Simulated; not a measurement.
# In2BiSe2 (element-swapped structure): how the settings move a single-point run

Question: which choices in the input matter for In2BiSe2 (element-swapped structure)?

Method: reference: DFT PBE, plane waves, PAW, scalar-relativistic, no spin polarisation.

## (1) Starting point

Symmetry: I4_1md, No. 109, tetragonal system. Conventional cell: a = 7.502 Å, b = 7.502 Å, c = 11.076 Å, α = 90.00°, β = 90.00°, γ = 90.00°. Bi (site symmetry 2mm) has 2 In at 2.73 Å as nearest neighbours. In (site symmetry m) is surrounded by 2 Se at 2.23 Å. Se (site symmetry m) has 2 In at 2.23 Å as nearest neighbours.

Structure file:

```xyz
10
Lattice="0.0000 7.5020 0.0000 7.5020 0.0000 0.0000 3.7510 3.7510 -5.5379" Properties=species:S:1:pos:R:3 pbc="T T T"
Bi    3.7510    3.7510   -5.3053
Bi    3.7510    7.5020   -2.5364
In    3.7510    5.2514   -0.9968
In    6.0016    3.7510   -3.7658
In    3.7510    2.2506   -0.9968
In    9.0024    3.7510   -3.7658
Se    7.5020    9.6026   -3.6550
Se    5.4014    3.7510   -0.8861
Se    7.5020    5.4014   -3.6550
Se    2.1006    3.7510   -0.8861
```

## (2) The reference run

File input.yaml:

```yaml
crystal:
  lattice:
    - [0.0, 7.502003, 0.0]
    - [7.502003, 0.0, 0.0]
    - [3.751001, 3.751001, -5.537906]
  atoms:
    - { symbol: Bi, position: [0.021, 0.021, 0.958] }
    - { symbol: Bi, position: [0.771, 0.271, 0.458] }
    - { symbol: In, position: [0.61, 0.41, 0.18] }
    - { symbol: In, position: [0.16, 0.46, 0.68] }
    - { symbol: In, position: [0.21, 0.41, 0.18] }
    - { symbol: In, position: [0.16, 0.86, 0.68] }
    - { symbol: Se, position: [0.95, 0.67, 0.66] }
    - { symbol: Se, position: [0.42, 0.64, 0.16] }
    - { symbol: Se, position: [0.39, 0.67, 0.66] }
    - { symbol: Se, position: [0.42, 0.2, 0.16] }
  symmetry: { tolerance: 0.0003 }
kpoints:
  mp_grid: { grid: [3, 3, 3], shift: [0, 0, 0] }
magnetization:
  spin_polarized: false
scf:
  occupations: { method: cold, width: 0.2609 }
hamiltonian:
  pseudopotentials: { kind: paw }
  xc: pbe
basis:
  ecutwfc: 420
output:
  forces: true
  stress: true
  eigenvalues: true
  write_density: true
  write_potential: true
  elf: true
  volumetric_format: npy
```

The run is started by

```
$ dft run input.yaml --threads 1 --pin off --max-ram 2560MiB --backend cpu --events-out ev --progress --plain --runs-dir out
```

What it wrote (excerpt; [...] marks lines left out):

```text
Warning: RAYON_NUM_THREADS=1 ignored (pool sized by the plan → 1); use --threads N
[...]
Pseudopotentials: kind: paw
Pseudopotential: Bi, paw, valence charge 15, recommended cutoff 420 eV (normal), Bi.paw
Pseudopotential: In, paw, valence charge 13, recommended cutoff 420 eV (normal), In.paw
Pseudopotential: Se, paw, valence charge 16, recommended cutoff 420 eV (normal), Se.paw
Functional definition: PBE
[...]
Crystal: 10 atoms, lattice volume = 311.674 Å³
Basis set: ecut = 420 eV, 6083 PW (Γ), exchange–correlation on 108×108×108 points (8 copies of the dense FFT grid, shifted against one another)
Bands: 88, of which v1, the nominal top of the filled ones, is band 73 counted from 1 (72 counted from 0)
Symmetry: 8 space group operations
Space group: I41md (ITA 109), of the structure as read, at distance tolerance 2.0e-3 Å
k-points: 6 of 27 (time reversal used)
[...]
SCF iter   1: F=—  HF=-69053.997387 eV  |F-HF|=—  |Δ(HF+E_count)|=         —  Δρ=2.48e-3  dr2=6.44e-2  ethr=1.77e-3  ⟨swp⟩=6.0  Hψ=2130  notcnv=0
[...]
SCF iter   9: F=-69053.981353 eV  HF=-69053.981353 eV  |F-HF|=7.10e-9  |Δ(HF+E_count)|=   2.67e-7  S|Δr|=    0.00e0  Δρ=1.99e-6  dr2=1.42e-8  ethr=6.85e-11  ⟨swp⟩=15.2  Hψ=4346  notcnv=0
[...]
SCF converged after 9 iterations
Stability not checked: this state was not tested for a lower state beside it, because cold or Methfessel-Paxton smearing, or corrected tetrahedra, fill the levels in a way that the test cannot read (fill_not_monotonic; see scf.lower_state_search)
Free energy (F): -69053.981353 eV
[...]
E sigma→0 (E₀):  -69053.950612 eV
Entropy (-TS):   -0.092224 eV (-9.222 meV/atom)
Fermi energy:    7.364656 eV
[...]
--- Forces (eV/Å), atoms counted from 1 ---
  atom   1  Bi    -0.00000007    -0.00000007    -1.51224860
  atom   2  Bi    -0.00000007    -0.00000007    -1.51224860
  atom   3  In     0.00000001     7.46769812     0.32983418
  atom   4  In    -7.46769810     0.00000001     0.32983485
  atom   5  In     0.00000001    -7.46769810     0.32983485
  atom   6  In     7.46769812     0.00000001     0.32983418
  atom   7  Se     0.00000002    -9.25526544     0.42628435
  atom   8  Se     9.25526548     0.00000002     0.42628352
[...]
--- Stress (GPa, compression-positive) ---
       31.025465      -0.000000      -0.000001
       -0.000000      31.025465      -0.000001
       -0.000001      -0.000001       3.076370
  P = ⅓ Tr σ = 21.7091 GPa (217.091 kbar)
--- Band table (eV; the first three rows and the last of 6) ---
[...]
```

Run time: 26 s. Hardware: 1 thread of Arm Neoverse V2, shared host; peak memory 0.59 GiB.

## (3) Changed: mp_grid.grid [4, 4, 4]

Edit input.yaml of step 2 so:

```diff
@@ -18,3 +18,3 @@
 kpoints:
-  mp_grid: { grid: [3, 3, 3], shift: [0, 0, 0] }
+  mp_grid: { grid: [4, 4, 4], shift: [0, 0, 0] }
 magnetization:
```

The run is started by

```
$ dft run input.yaml --threads 1 --pin off --max-ram 2560MiB --backend cpu --events-out ev --progress --plain --runs-dir out
```

What it wrote (excerpt; [...] marks lines left out):

```text
Warning: RAYON_NUM_THREADS=1 ignored (pool sized by the plan → 1); use --threads N
[...]
Pseudopotentials: kind: paw
Pseudopotential: Bi, paw, valence charge 15, recommended cutoff 420 eV (normal), Bi.paw
Pseudopotential: In, paw, valence charge 13, recommended cutoff 420 eV (normal), In.paw
Pseudopotential: Se, paw, valence charge 16, recommended cutoff 420 eV (normal), Se.paw
Functional definition: PBE
[...]
Crystal: 10 atoms, lattice volume = 311.674 Å³
Basis set: ecut = 420 eV, 6083 PW (Γ), exchange–correlation on 108×108×108 points (8 copies of the dense FFT grid, shifted against one another)
Bands: 88, of which v1, the nominal top of the filled ones, is band 73 counted from 1 (72 counted from 0)
Symmetry: 8 space group operations
Space group: I41md (ITA 109), of the structure as read, at distance tolerance 2.0e-3 Å
k-points: 13 of 64 (time reversal used)
[...]
Fermi energy:    7.360285 eV
Step filling:    the computed levels leave a gap of 0.0000 eV = 0.0 smearing widths at the electron count; against every level under it full and every level over it empty, smearing changes F+E_penalty+E_count by -31.802 meV and its σ→0 estimate by +0.180 meV
[...]
--- Forces (eV/Å), atoms counted from 1 ---
  atom   1  Bi    -0.00000007    -0.00000007    -1.49655377
  atom   2  Bi    -0.00000007    -0.00000007    -1.49655377
  atom   3  In     0.00000001     7.46812643     0.32625756
  atom   4  In    -7.46812640     0.00000001     0.32625824
  atom   5  In     0.00000001    -7.46812640     0.32625824
  atom   6  In     7.46812643     0.00000001     0.32625756
  atom   7  Se     0.00000002    -9.24861149     0.42200922
  atom   8  Se     9.24861153     0.00000002     0.42200838
[...]
--- Stress (GPa, compression-positive) ---
       31.025555      -0.000000      -0.000001
       -0.000000      31.025555      -0.000001
       -0.000001      -0.000001       3.081518
  P = ⅓ Tr σ = 21.7109 GPa (217.109 kbar)
--- Band table (eV; the first three rows and the last of 13) ---
[...]
```

It took 50 s on 1 thread of Arm Neoverse V2, shared host; peak memory 0.67 GiB.

Changing the k-point mesh moves the energy by +0.5 meV/atom. The energy is not variational in the mesh, so the sign tells nothing. Cost: 50 s against 26 s.

## (4) Changing settings: mp_grid.shift [0.5, 0.5, 0.5]

Edit input.yaml of step 2 so:

```diff
@@ -18,3 +18,3 @@
 kpoints:
-  mp_grid: { grid: [3, 3, 3], shift: [0, 0, 0] }
+  mp_grid: { grid: [3, 3, 3], shift: [0.5, 0.5, 0.5] }
 magnetization:
@@ -32,5 +32 @@
   eigenvalues: true
-  write_density: true
-  write_potential: true
-  elf: true
-  volumetric_format: npy
```

The run is started by

```
$ dft run input.yaml --threads 1 --pin off --max-ram 2560MiB --backend cpu --events-out ev --progress --plain --runs-dir out
```

What it wrote (excerpt; [...] marks lines left out):

```text
Warning: crystal.symmetry: narrowed to the stabiliser of the k-point mesh — unitary ops 8 → 4; excluded 4 operations that carry a point of the 3×3×3 mesh (shift [0.5, 0.5, 0.5]) off the mesh (the run samples exactly the mesh kpoints.mp_grid names, as under crystal.symmetry.detect: false, [...]
Warning: RAYON_NUM_THREADS=1 ignored (pool sized by the plan → 1); use --threads N
[...]
Pseudopotentials: kind: paw
Pseudopotential: Bi, paw, valence charge 15, recommended cutoff 420 eV (normal), Bi.paw
Pseudopotential: In, paw, valence charge 13, recommended cutoff 420 eV (normal), In.paw
Pseudopotential: Se, paw, valence charge 16, recommended cutoff 420 eV (normal), Se.paw
Functional definition: PBE
[...]
Crystal: 10 atoms, lattice volume = 311.674 Å³
Basis set: ecut = 420 eV, 6083 PW (Γ), exchange–correlation on 108×108×108 points (8 copies of the dense FFT grid, shifted against one another)
Bands: 88, of which v1, the nominal top of the filled ones, is band 73 counted from 1 (72 counted from 0)
Symmetry: 4 space group operations
[...]
SCF converged after 9 iterations
Stability not checked: this state was not tested for a lower state beside it, because cold or Methfessel-Paxton smearing, or corrected tetrahedra, fill the levels in a way that the test cannot read (fill_not_monotonic; see scf.lower_state_search)
Free energy (F): -69053.967321 eV
[...]
E sigma→0 (E₀):  -69053.933707 eV
Entropy (-TS):   -0.100842 eV (-10.084 meV/atom)
Fermi energy:    7.354939 eV
[...]
--- Forces (eV/Å), atoms counted from 1 ---
  atom   1  Bi    -0.00000007    -0.00000007    -1.48350875
  atom   2  Bi    -0.00000007    -0.00000007    -1.48350875
  atom   3  In    -0.00773042     7.47142016     0.32343243
  atom   4  In    -7.47142013     0.00773045     0.32343310
  atom   5  In     0.00773045    -7.47142013     0.32343310
  atom   6  In     7.47142016    -0.00773042     0.32343243
  atom   7  Se     0.00115057    -9.24472199     0.41831553
  atom   8  Se     9.24472203    -0.00115054     0.41831470
[...]
--- Stress (GPa, compression-positive) ---
       31.046011       0.010767      -0.000001
        0.010767      31.046011      -0.000001
       -0.000001      -0.000001       3.067928
  P = ⅓ Tr σ = 21.7200 GPa (217.200 kbar)
--- Band table (eV; the first three rows and the last of 8) ---
[...]
```

Wall time 24 s (1 thread of Arm Neoverse V2, shared host); peak memory 0.61 GiB.

Changing the k-point mesh moves the energy by +1.4 meV/atom. Sampling errors of the energy have no fixed sign.

[end of part 1 of 2]
